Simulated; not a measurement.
# Ir3Rh: what a guessed cell relaxes into, part 3 of 3

The task: take a trial cell of Ir3Rh to zero force and stress.

DFT PBE, scalar-relativistic, plane waves, PAW. Earlier steps stand in the parts before.

## 5. Full relaxation

The end of the coarse run is made exact in the group found at a tolerance of 0.06 Å and reduced to its primitive cell.

input.yaml

```yaml
crystal:
  lattice:
    - [2.7540662963, 0.0, 0.0]
    - [-1.3770331482, 2.3850913763, 0.0]
    - [0.0, 0.0, 8.7985305125]
  atoms:
    - { symbol: Ir, position: [0.3333333333, 0.6666666667, 0.0] }
    - { symbol: Ir, position: [0.6666666667, 0.3333333333, 0.2499213246] }
    - { symbol: Ir, position: [0.6666666667, 0.3333333333, 0.7500786754] }
    - { symbol: Rh, position: [0.3333333333, 0.6666666667, 0.5] }
basis:
  ecutwfc: 420
kpoints:
  mp_grid: { grid: [18, 18, 6] }
hamiltonian:
  xc: pbe
scf:
  occupations: { method: gaussian, width: 0.1 }
output:
  forces: true
  stress: true
  eigenvalues: true
relax:
  adjacent_minimum: "off"
  f_tol: 0.01
  max_steps: 80
  cell: { stress_tol: 0.05 }
```

Started as:

```console
> dft run input.yaml --threads 1 --pin off --max-ram 2560MiB --backend cpu --events-out ev --progress --plain --runs-dir out
```

Log:

```text
Warning: RAYON_NUM_THREADS=1 ignored (pool sized by the plan → 1); use --threads N
Engine: dft, aarch64-unknown-linux-gnu
Pseudopotentials: kind: paw
Pseudopotential: Ir, paw, valence charge 17, recommended cutoff 420 eV (normal), Ir.paw
Pseudopotential: Rh, paw, valence charge 17, recommended cutoff 420 eV (normal), Rh.paw
Functional definition: PBE
  parameter kappa = 0.804
  parameter beta = 0.06672455060314922
  exchange = pbe_x(kappa = kappa, mu = beta*pi^2/3)
  correlation = pbe_c(beta = beta)
Crystal: 4 atoms, lattice volume = 57.795 Å³
Basis set: ecut = 420 eV, 1127 PW (Γ), exchange–correlation on 40×40×120 points (8 copies of the dense FFT grid, shifted against one another)
Bands: 41, of which v1, the nominal top of the filled ones, is band 34 counted from 1 (33 counted from 0)
Symmetry: 12 space group operations
Space group: P-6m2 (ITA 187), of the structure as read, at distance tolerance 3.9e-5 Å
k-points: 148 of 1944 (time reversal used)
Non-local potential: Ir, projectors of the file, l = 0: 3, l = 1: 2, l = 2: 2, l = 3: 1
Non-local potential: Rh, projectors of the file, l = 0: 3, l = 1: 2, l = 2: 2, l = 3: 1
PAW form: soft (Blöchl's): semilocal exchange-correlation on the pseudo side does not see the compensation charge
PAW one-centre angular grid: Ir, 590 points (default); XC on 64 Gauss nodes
PAW one-centre angular grid: Rh, 590 points (default); XC on 64 Gauss nodes
Initial density: superposition of atomic densities (neutral atoms: chi_scale 0, normalization atom), corrected by the library's trained network
Initial wavefunctions: pseudopotential atomic-orbital guess
Functional: x = pbe(κ = 0.804, μ = 0.2195149727645171), c = pbe(β = 0.06672455060314922)
SCF iter   1: F=—  HF=-42208.612919 eV  |F-HF|=—  |Δ(HF+E_count)|=         —  Δρ=9.58e-3  dr2=1.04e-1  ethr=1.77e-3  ⟨swp⟩=5.5  Hψ=19932  notcnv=0  defer=12
preconditioner: auto → Kerker (q_TF=auto, 2.803 Å⁻¹)  [metal: Δε(μ)=0.010 eV  Ē_g=6.764 eV  σ=0.100 eV  W_gap=0.06  n_scr=24 (ndim 8)  ℏωp=29.3 eV  f_vac=0.000  D(μ)=5.13/eV (n_scr^D=64)]
SCF iter   2: F=—  HF=-42208.618634 eV  |F-HF|=—  |Δ(HF+E_count)|=   5.72e-3  Δρ=5.35e-3  dr2=3.58e-2  ethr=1.54e-4  ⟨swp⟩=1.0  Hψ=7252  notcnv=0  defer=12
SCF iter   3: F=—  HF=-42208.620597 eV  |F-HF|=—  |Δ(HF+E_count)|=   1.96e-3  Δρ=6.07e-4  dr2=1.21e-3  ethr=5.26e-5  ⟨swp⟩=1.0  Hψ=5938  notcnv=0  defer=12
SCF iter   4: F=—  HF=-42208.620570 eV  |F-HF|=—  |Δ(HF+E_count)|=   2.77e-5  Δρ=1.97e-4  dr2=1.24e-4  ethr=1.78e-6  ⟨swp⟩=1.0  Hψ=5939  notcnv=0  defer=12
SCF iter   5: F=—  HF=-42208.620564 eV  |F-HF|=—  |Δ(HF+E_count)|=   5.66e-6  Δρ=6.38e-5  dr2=1.31e-5  ethr=1.83e-7  ⟨swp⟩=1.1  Hψ=5964  notcnv=0  defer=12
SCF iter   6: F=—  HF=-42208.620519 eV  |F-HF|=—  |Δ(HF+E_count)|=   4.55e-5  Δρ=1.79e-5  dr2=1.43e-7  ethr=1.93e-8  ⟨swp⟩=1.2  Hψ=5978  notcnv=0  defer=12
SCF iter   7: F=-42208.620519 eV  HF=-42208.620519 eV  |F-HF|=4.61e-9  |Δ(HF+E_count)|=   3.30e-8  Δρ=7.84e-6  dr2=1.13e-8  ethr=1.47e-10  ⟨swp⟩=6.6  Hψ=21249  notcnv=0
SCF 1 converged in 7 iterations: F = -42208.620519 eV  dr2 = 1.13e-8
relax step   1: F+E_penalty+E_count = -42208.62051868 eV  Δ(F+E_penalty+E_count) = +0.000e0 eV  max|allowed force component| = 8.002e-2 eV/Å  Δτ_max = 0.0000 Å  P = -0.052 GPa  Ω = 57.795 Å³  (7 SCF iters, dr2 threshold 1.00e-7 eV, accepted)
Crystal: 4 atoms, lattice volume = 57.668 Å³
Basis set: ecut = 420 eV, 1151 PW (Γ), exchange–correlation on 40×40×120 points (8 copies of the dense FFT grid, shifted against one another)
Initial density: handed on by an earlier stage of this run
Initial wavefunctions: those handed on with the density
iter 1 solved again at ethr=8.61e-6 eV; its pass at ethr=3.10e-3 eV (dr2=5.86e-3 eV) is discarded
SCF iter   1: F=—  HF=-42208.623813 eV  |F-HF|=—  |Δ(HF+E_count)|=         —  Δρ=3.27e-3  dr2=6.11e-3  ethr=8.61e-6  ⟨swp⟩=2.0  Hψ=30341  notcnv=0
preconditioner: auto → Kerker (q_TF=auto, 2.804 Å⁻¹)  [metal: Δε(μ)=0.011 eV  Ē_g=6.766 eV  σ=0.100 eV  W_gap=0.06  n_scr=24 (ndim 8)  ℏωp=29.3 eV  f_vac=0.000  D(μ)=4.88/eV (n_scr^D=64)]
SCF iter   2: F=—  HF=-42208.623521 eV  |F-HF|=—  |Δ(HF+E_count)|=   2.92e-4  Δρ=1.66e-3  dr2=1.58e-3  ethr=8.61e-6  ⟨swp⟩=1.0  Hψ=6068  notcnv=0
SCF iter   3: F=—  HF=-42208.623401 eV  |F-HF|=—  |Δ(HF+E_count)|=   1.19e-4  Δρ=2.28e-4  dr2=4.40e-5  ethr=2.32e-6  ⟨swp⟩=1.0  Hψ=6068  notcnv=0
SCF iter   4: F=—  HF=-42208.623351 eV  |F-HF|=—  |Δ(HF+E_count)|=   5.01e-5  Δρ=5.83e-5  dr2=1.75e-6  ethr=6.48e-8  ⟨swp⟩=1.6  Hψ=7249  notcnv=0
iter 5 did not close the SCF: its close was put off for the readings that it lacked (scf_convergence_deferred on its scf_iter line)
SCF iter   5: F=-42208.623351 eV  HF=-42208.623351 eV  |F-HF|=1.82e-7  |Δ(HF+E_count)|=   1.51e-7  Δρ=1.16e-5  dr2=2.15e-7  ethr=2.57e-9  ⟨swp⟩=1.8  Hψ=7761  notcnv=0
SCF iter   6: F=-42208.623351 eV  HF=-42208.623351 eV  |F-HF|=1.58e-8  |Δ(HF+E_count)|=   6.50e-9  Δρ=4.06e-6  dr2=2.00e-8  ethr=3.16e-10  ⟨swp⟩=2.1  Hψ=17836  notcnv=0
SCF 2 converged in 6 iterations: F = -42208.623351 eV  dr2 = 2.00e-8
relax step   2: F+E_penalty+E_count = -42208.62335114 eV  Δ(F+E_penalty+E_count) = -2.832e-3 eV  max|allowed force component| = 1.042e-1 eV/Å  Δτ_max = 0.0093 Å  P = +0.433 GPa  Ω = 57.668 Å³  energy of the carried Pulay correction = +6.968e-5 eV  (6 SCF iters, dr2 threshold 4.00e-7 eV, accepted)
Crystal: 4 atoms, lattice volume = 57.803 Å³
iter 1 solved again at ethr=4.00e-6 eV; its pass at ethr=3.10e-3 eV (dr2=2.72e-3 eV) is discarded
SCF iter   1: F=—  HF=-42208.628362 eV  |F-HF|=—  |Δ(HF+E_count)|=         —  Δρ=1.62e-3  dr2=2.63e-3  ethr=4.00e-6  ⟨swp⟩=2.0  Hψ=28510  notcnv=0
preconditioner: auto → Kerker (q_TF=auto, 2.803 Å⁻¹)  [metal: Δε(μ)=0.005 eV  Ē_g=6.755 eV  σ=0.100 eV  W_gap=0.03  n_scr=24 (ndim 8)  ℏωp=29.3 eV  f_vac=0.000  D(μ)=4.90/eV (n_scr^D=64)]
SCF iter   2: F=—  HF=-42208.628268 eV  |F-HF|=—  |Δ(HF+E_count)|=   9.41e-5  Δρ=8.03e-4  dr2=6.36e-4  ethr=3.87e-6  ⟨swp⟩=1.0  Hψ=6068  notcnv=0
SCF iter   3: F=—  HF=-42208.628234 eV  |F-HF|=—  |Δ(HF+E_count)|=   3.38e-5  Δρ=1.14e-4  dr2=1.48e-5  ethr=9.35e-7  ⟨swp⟩=1.0  Hψ=6068  notcnv=0
SCF iter   4: F=—  HF=-42208.628189 eV  |F-HF|=—  |Δ(HF+E_count)|=   4.53e-5  Δρ=2.61e-5  dr2=7.30e-7  ethr=2.17e-8  ⟨swp⟩=1.3  Hψ=6228  notcnv=0
iter 5 did not close the SCF: its close was put off for the readings that it lacked (scf_convergence_deferred on its scf_iter line)
SCF iter   5: F=-42208.628189 eV  HF=-42208.628189 eV  |F-HF|=7.91e-8  |Δ(HF+E_count)|=   3.28e-8  Δρ=6.00e-6  dr2=8.77e-8  ethr=1.07e-9  ⟨swp⟩=1.8  Hψ=7069  notcnv=0
SCF iter   6: F=-42208.628189 eV  HF=-42208.628189 eV  |F-HF|=5.78e-9  |Δ(HF+E_count)|=   2.24e-9  Δρ=1.70e-6  dr2=6.68e-9  ethr=1.29e-10  ⟨swp⟩=2.0  Hψ=16239  notcnv=0
SCF 3 converged in 6 iterations: F = -42208.628189 eV  dr2 = 6.68e-9
relax step   3: F+E_penalty+E_count = -42208.62818896 eV  Δ(F+E_penalty+E_count) = -4.838e-3 eV  max|allowed force component| = 9.779e-3 eV/Å  Δτ_max = 0.0063 Å  P = -0.262 GPa  Ω = 57.803 Å³  energy of the carried Pulay correction = -4.712e-6 eV  (6 SCF iters, dr2 threshold 4.00e-7 eV, accepted)
Crystal: 4 atoms, lattice volume = 57.725 Å³
iter 1 solved again at ethr=3.04e-7 eV; its pass at ethr=3.10e-3 eV (dr2=2.07e-4 eV) is discarded
SCF iter   1: F=—  HF=-42208.628317 eV  |F-HF|=—  |Δ(HF+E_count)|=         —  Δρ=3.38e-4  dr2=2.06e-4  ethr=3.04e-7  ⟨swp⟩=2.7  Hψ=24154  notcnv=0
preconditioner: auto → Kerker (q_TF=auto, 2.804 Å⁻¹)  [metal: Δε(μ)=0.006 eV  Ē_g=6.767 eV  σ=0.100 eV  W_gap=0.04  n_scr=24 (ndim 8)  ℏωp=29.3 eV  f_vac=0.000  D(μ)=4.88/eV (n_scr^D=64)]
SCF iter   2: F=—  HF=-42208.628259 eV  |F-HF|=—  |Δ(HF+E_count)|=   5.74e-5  Δρ=1.50e-4  dr2=4.78e-5  ethr=3.03e-7  ⟨swp⟩=1.0  Hψ=6068  notcnv=0
SCF iter   3: F=—  HF=-42208.628258 eV  |F-HF|=—  |Δ(HF+E_count)|=   1.63e-6  Δρ=2.32e-5  dr2=1.61e-6  ethr=7.02e-8  ⟨swp⟩=1.0  Hψ=6068  notcnv=0
iter 4 did not close the SCF: its close was put off for the readings that it lacked (scf_convergence_deferred on its scf_iter line)
SCF iter   4: F=-42208.628258 eV  HF=-42208.628258 eV  |F-HF|=3.45e-8  |Δ(HF+E_count)|=   8.12e-8  Δρ=4.87e-6  dr2=4.14e-8  ethr=2.36e-9  ⟨swp⟩=1.0  Hψ=6068  notcnv=0
iter 5 did not close the SCF: its close was put off for the readings that it lacked (scf_convergence_deferred on its scf_iter line)
SCF iter   5: F=-42208.628258 eV  HF=-42208.628258 eV  |F-HF|=9.92e-9  |Δ(HF+E_count)|=   6.66e-9  Δρ=1.82e-6  dr2=1.07e-8  ethr=6.09e-11  ⟨swp⟩=1.8  Hψ=7814  notcnv=0
SCF iter   6: F=-42208.628258 eV  HF=-42208.628258 eV  |F-HF|=1.16e-10  |Δ(HF+E_count)|=  6.04e-10  Δρ=4.32e-7  dr2=1.62e-10  ethr=1.57e-11  ⟨swp⟩=1.6  Hψ=13061  notcnv=0
SCF 4 converged in 6 iterations: F = -42208.628258 eV  dr2 = 1.62e-10
relax step   4: F+E_penalty+E_count = -42208.62825763 eV  Δ(F+E_penalty+E_count) = -6.867e-5 eV  max|allowed force component| = 6.267e-3 eV/Å  Δτ_max = 0.0011 Å  P = +0.162 GPa  Ω = 57.725 Å³  energy of the carried Pulay correction = +3.829e-5 eV  (6 SCF iters, dr2 threshold 2.16e-7 eV, accepted)
Crystal: 4 atoms, lattice volume = 57.755 Å³
iter 1 solved again at ethr=4.38e-8 eV; its pass at ethr=3.10e-3 eV (dr2=2.98e-5 eV) is discarded
SCF iter   1: F=—  HF=-42208.628316 eV  |F-HF|=—  |Δ(HF+E_count)|=         —  Δρ=1.35e-4  dr2=2.96e-5  ethr=4.38e-8  ⟨swp⟩=2.6  Hψ=22814  notcnv=0
preconditioner: auto → Kerker (q_TF=auto, 2.804 Å⁻¹)  [metal: Δε(μ)=0.006 eV  Ē_g=6.762 eV  σ=0.100 eV  W_gap=0.03  n_scr=24 (ndim 8)  ℏωp=29.3 eV  f_vac=0.000  D(μ)=4.88/eV (n_scr^D=64)]
SCF iter   2: F=—  HF=-42208.628263 eV  |F-HF|=—  |Δ(HF+E_count)|=   5.26e-5  Δρ=6.01e-5  dr2=6.89e-6  ethr=4.35e-8  ⟨swp⟩=1.0  Hψ=6068  notcnv=0
SCF iter   3: F=—  HF=-42208.628263 eV  |F-HF|=—  |Δ(HF+E_count)|=   2.57e-7  Δρ=1.03e-5  dr2=2.74e-7  ethr=1.01e-8  ⟨swp⟩=1.0  Hψ=6068  notcnv=0
iter 4 did not close the SCF: its close was put off for the readings that it lacked (scf_convergence_deferred on its scf_iter line)
SCF iter   4: F=-42208.628263 eV  HF=-42208.628263 eV  |F-HF|=3.12e-9  |Δ(HF+E_count)|=   1.35e-8  Δρ=2.85e-6  dr2=4.66e-9  ethr=4.03e-10  ⟨swp⟩=1.0  Hψ=6068  notcnv=0
iter 5 did not close the SCF: its close was put off for the readings that it lacked (scf_convergence_deferred on its scf_iter line)
SCF iter   5: F=-42208.628263 eV  HF=-42208.628263 eV  |F-HF|=1.62e-9  |Δ(HF+E_count)|=   1.71e-9  Δρ=8.89e-7  dr2=1.86e-9  ethr=6.85e-12  ⟨swp⟩=2.0  Hψ=10599  notcnv=0
SCF iter   6: F=-42208.628263 eV  HF=-42208.628263 eV  |F-HF|=6.55e-11  |Δ(HF+E_count)|=  1.16e-10  Δρ=2.34e-7  dr2=7.88e-11  ethr=2.73e-12  ⟨swp⟩=1.1  Hψ=12738  notcnv=0
SCF 5 converged in 6 iterations: F = -42208.628263 eV  dr2 = 7.88e-11
relax step   5: F+E_penalty+E_count = -42208.62826280 eV  Δ(F+E_penalty+E_count) = -5.171e-6 eV  max|allowed force component| = 2.879e-5 eV/Å  Δτ_max = 0.0004 Å  P = -0.001 GPa  Ω = 57.755 Å³  energy of the carried Pulay correction = +2.190e-5 eV  (6 SCF iters, dr2 threshold 1.36e-7 eV, accepted)
Initial wavefunctions: pseudopotential atomic-orbital guess (no wavefunctions were taken with the density)
iter 1 solved again at ethr=3.78e-8 eV; its pass at ethr=3.10e-3 eV (dr2=2.57e-5 eV) is discarded
SCF iter   1: F=—  HF=-42208.628272 eV  |F-HF|=—  |Δ(HF+E_count)|=         —  Δρ=1.38e-4  dr2=2.88e-7  ethr=3.78e-8  ⟨swp⟩=3.2  Hψ=34913  notcnv=0
preconditioner: auto → Kerker (q_TF=auto, 2.804 Å⁻¹)  [metal: Δε(μ)=0.006 eV  Ē_g=6.762 eV  σ=0.100 eV  W_gap=0.04  n_scr=24 (ndim 8)  ℏωp=29.3 eV  f_vac=0.000  D(μ)=4.88/eV (n_scr^D=64)]
SCF iter   2: F=—  HF=-42208.628240 eV  |F-HF|=—  |Δ(HF+E_count)|=   3.16e-5  Δρ=6.99e-5  dr2=7.02e-8  ethr=4.23e-10  ⟨swp⟩=2.3  Hψ=8840  notcnv=0
SCF iter   3: F=—  HF=-42208.628245 eV  |F-HF|=—  |Δ(HF+E_count)|=   5.14e-6  Δρ=2.55e-6  dr2=5.47e-10  ethr=1.03e-10  ⟨swp⟩=1.0  Hψ=6068  notcnv=0
iter 4 did not close the SCF: its close was put off for the readings that it lacked (scf_convergence_deferred on its scf_iter line)
SCF iter   4: F=-42208.628245 eV  HF=-42208.628245 eV  |F-HF|=7.28e-12  |Δ(HF+E_count)|=   4.65e-9  Δρ=3.98e-7  dr2=2.66e-11  ethr=1.00e-12  ⟨swp⟩=2.0  Hψ=9549  notcnv=0
iter 5 did not close the SCF: its close was put off for the readings that it lacked (scf_convergence_deferred on its scf_iter line)
SCF iter   5: F=-42208.628245 eV  HF=-42208.628245 eV  |F-HF|=0.00e0  |Δ(HF+E_count)|=  7.28e-12  Δρ=8.40e-8  dr2=2.81e-12  ethr=1.00e-12  ⟨swp⟩=1.0  Hψ=6068  notcnv=0
iter 6 did not close the SCF: its close was put off for the readings that it lacked (scf_convergence_deferred on its scf_iter line)
SCF iter   6: F=-42208.628245 eV  HF=-42208.628245 eV  |F-HF|=7.28e-12  |Δ(HF+E_count)|=  7.28e-12  Δρ=1.54e-8  dr2=2.41e-13  ethr=1.00e-12  ⟨swp⟩=1.0  Hψ=6068  notcnv=0
iter 7 did not close the SCF: its close was put off for the readings that it lacked (scf_convergence_deferred on its scf_iter line)
SCF iter   7: F=-42208.628245 eV  HF=-42208.628245 eV  |F-HF|=7.28e-12  |Δ(HF+E_count)|=  7.28e-12  Δρ=5.12e-9  dr2=9.58e-14  ethr=1.00e-12  ⟨swp⟩=1.0  Hψ=6068  notcnv=0
SCF iter   8: F=-42208.628245 eV  HF=-42208.628245 eV  |F-HF|=7.28e-12  |Δ(HF+E_count)|=  1.46e-11  Δρ=3.17e-9  dr2=4.70e-15  ethr=1.00e-12  ⟨swp⟩=1.0  Hψ=12728  notcnv=0
SCF 6 converged in 8 iterations: F = -42208.628245 eV  dr2 = 4.70e-15
relax step   6: F+E_penalty+E_count = -42208.62824538 eV  Δ(F+E_penalty+E_count) = +1.742e-5 eV  max|allowed force component| = 2.875e-5 eV/Å  Δτ_max = 0.0000 Å  P = -0.001 GPa  Ω = 57.755 Å³  stress off target by 5.09e-3 GPa  SCF on the basis re-selected at this cell (its energy is not comparable with the rows above)  (8 SCF iters)
basis re-selected at this cell: Δ(F+E_penalty+E_count) = +1.742e-5 eV, ΔP = -0.001 GPa vs the last step (what re-selecting the basis moved, of the pressure what is left beyond the Pulay correction that the steps carried, after the strain that the cell walked since its last selection, with what the two solves' SCF thresholds leave and, on support functions, any second-order correction that the steps lacked; it is no measure of the basis error at this ecutwfc). This SCF's stress stands 5.09e-3 GPa from its target on what of the cell is left free (relax.cell.stress_tol is 5.00e-2 GPa) and its largest allowed force component is 2.88e-5 eV/Å (relax.f_tol is 1.00e-2 eV/Å): within both
SCF converged after 8 iterations
Free energy (F): -42208.628245 eV
Harris-Foulkes:  -42208.628245 eV  (|F-HF|=7.28e-12)
Internal energy: -42208.603837 eV  (E = F + TS)
E sigma→0 (E₀):  -42208.616041 eV
Entropy (-TS):   -0.024408 eV (-6.102 meV/atom)
Fermi energy:    24.242106 eV
--- Per-component energies (eV) ---
  E_band       = -380.504306
  E_kinetic    = 2439.831016
  E_local      = -4886.168224  (includes V_loc(G=0)·N_el)
  E_nonlocal   = 572.287356
  E_hartree    = 1818.845838
  E_xc         = -1025.006718
  E_vxc        = -1177.796850  (∫ρ·V_xc dr)
  E_paw        = -31256.876686  (= ΣΔE_a)
  E_vpaw       = -966.350325  (= ΣTr[D̂ρ^β])
  E_aug_tail   = 0.001044  (compensation charges beyond the density's cutoff)
  E_ewald      = -9871.517463
  E_smearing   = -0.024408  (= −TS)
  E_closure    = 0.000000  (closes the sum)
  Σ components = -42208.628245   (vs F -42208.628245, Δ=0.00e0)
--- Forces (eV/Å), atoms counted from 1 ---
  atom   1  Ir     0.00000000     0.00000000    -0.00000000
  atom   2  Ir    -0.00000000    -0.00000000    -0.00002875
  atom   3  Ir    -0.00000000    -0.00000000     0.00002875
  atom   4  Rh     0.00000000     0.00000000    -0.00000000
  max |Σ_I F_I| component: 7.40e-17 eV/Å
--- Stress (GPa, compression-positive) ---
        0.000618       0.000000       0.000000
        0.000000       0.000618      -0.000000
        0.000000      -0.000000      -0.005088
  P = ⅓ Tr σ = -0.0013 GPa (-0.013 kbar)
--- Band table (eV; the first three rows and the last of 148) ---
  k-point 0: bands = ["-68.6739", "-68.5582", "-68.5541", "-54.6793", "-25.7981", "-25.4553", "-25.2682", "-25.2682", "-25.2603", "-25.1468", "-25.1468", "-25.1350", "-25.1350", "-22.6116", "-22.2859", "-22.2859", "13.7184", "15.6313", "16.1037", "17.6536", "20.1706", "20.2118", "20.4640", "20.4640", "20.5193", "20.5193", "20.8048", "20.8628", "20.8628", "21.4514", "21.4514", "22.0552", "22.0552", "23.6844", "23.6844", "23.8718", "23.8865", "23.8865", "24.4871", "24.4871", "31.5251"]
  k-point 1: bands = ["-68.6739", "-68.5582", "-68.5541", "-54.6793", "-25.7966", "-25.4601", "-25.2681", "-25.2681", "-25.2569", "-25.1469", "-25.1469", "-25.1349", "-25.1349", "-22.6116", "-22.2859", "-22.2859", "13.7691", "15.4385", "16.1954", "17.6634", "20.1196", "20.4276", "20.4276", "20.4593", "20.5588", "20.5588", "20.8219", "20.8584", "20.8584", "21.4207", "21.4207", "22.1486", "22.1486", "23.4369", "23.4369", "23.5781", "24.0728", "24.0728", "24.4888", "24.4888", "31.9243"]
  k-point 2: bands = ["-68.6739", "-68.5582", "-68.5541", "-54.6793", "-25.7936", "-25.4695", "-25.2681", "-25.2681", "-25.2505", "-25.1471", "-25.1471", "-25.1347", "-25.1347", "-22.6118", "-22.2859", "-22.2859", "13.8933", "15.1231", "16.2930", "17.6759", "20.1638", "20.3975", "20.3975", "20.5771", "20.5771", "20.6167", "20.8819", "20.8819", "21.2014", "21.3516", "21.3516", "22.3902", "22.3902", "22.8590", "23.0799", "23.0799", "24.2517", "24.2517", "24.4865", "24.4865", "32.9631"]
  k-point 147: bands = ["-68.6268", "-68.5153", "-68.5153", "-54.6135", "-25.7064", "-25.6760", "-25.6685", "-25.5345", "-25.5271", "-25.4845", "-25.3784", "-25.3650", "-25.3025", "-22.6056", "-22.6028", "-22.5547", "18.0982", "18.3469", "18.5665", "18.5853", "18.7077", "18.9797", "19.3863", "19.7919", "20.2328", "20.3858", "20.5074", "20.7382", "21.8159", "22.1063", "23.3269", "23.3808", "24.2017", "24.4200", "24.4347", "24.4465", "29.3481", "29.3656", "29.4404", "30.7755", "31.5648"]
--- Relaxed structure (5 steps of the walk, 5 accepted, 1 SCFs on fresh bases) ---
  F+E_penalty+E_count = -42208.62824538 eV   max|allowed force component| = 2.875e-5 eV/Å   (the final SCF, on the basis selected at the relaxed cell)
  cell:  # Å, volume = 57.7551 Å³
    - [2.7414764430239957, 2.8735521687875512e-11, -2.114826744871566e-30]
    - [-1.3707382215368835, 2.3741882435210147, -1.7382457493572846e-19]
    - [-3.5646975094459316e-32, -6.412336406060361e-19, 8.873406157097392]
  atoms:
    - { symbol: Ir, position: [0.33333333333333326, 0.6666666666666665, 3.080634234731527e-20] }
    - { symbol: Ir, position: [0.6666666666666667, 0.33333333333333326, 0.25034819493701277] }
    - { symbol: Ir, position: [0.6666666666666667, 0.33333333333333326, 0.7496518050629871] }
    - { symbol: Rh, position: [0.33333333333333326, 0.6666666666666665, 0.5] }
```

Run time: 2.7 min. Hardware: 1 thread of Arm Neoverse V2, shared host; peak memory 0.51 GiB.

The steps of the relaxation:

```
step  energy from step 1 (eV/cell)  largest force component (eV/Å)  pressure (GPa)  volume (Å³)
   1                        0.0000                          0.0800           -0.05        57.79
   2                       -0.0028                          0.1042            0.43        57.67
   3                       -0.0077                          0.0098           -0.26        57.80
   4                       -0.0077                          0.0063            0.16        57.73
   5                       -0.0077                          0.0000            0.00        57.76
   6                       -0.0077                          0.0000            0.00        57.76
```

Step 1 is the start. Step 6 repeats the geometry before it on a plane-wave basis chosen anew for that cell, so its energy need not be comparable with the rows above.

|  | before | after | change |
| --- | --- | --- | --- |
| a (Å) | 2.754 | 2.741 | -0.5 % |
| b (Å) | 2.754 | 2.741 | -0.5 % |
| c (Å) | 8.799 | 8.873 | +0.9 % |
| volume (Å³/atom) | 14.45 | 14.44 | -0.1 % |
| shortest distance (Å) | 2.714 | 2.723 | +0.3 % |
| space group (0.01 Å) | P-6m2 | P-6m2 | same |

The run keeps the 12 symmetry operations of the start, so it could not have lowered the symmetry.

## 6. Outcome

The summary covers parts 1 to 3. Changes of volume or cell count from the first structure of part 1.

| quantity | value |
| --- | --- |
| symmetry at the end (tolerance 0.05 Å) | space group P-6m2 (No. 187) |
| conventional cell | a = 2.741 Å, b = 2.741 Å, c = 8.873 Å, α = 90.00°, β = 90.00°, γ = 120.00° |
| volume | 14.44 Å³/atom |
| energy over the elements | +0.05 eV/atom |
| gap on the mesh | none (metal) |

**Reading.** The space group P-6m2 (No. 187) is kept, and the volume per atom grows by 2.7 % from the first guess. The formation energy is positive, so the separate elements lie lower. No finished test with a distortion of lower symmetry is shown, so the end may be a saddle point. The runs treat Ir without spin-orbit coupling. Other magnetic orders were not searched.
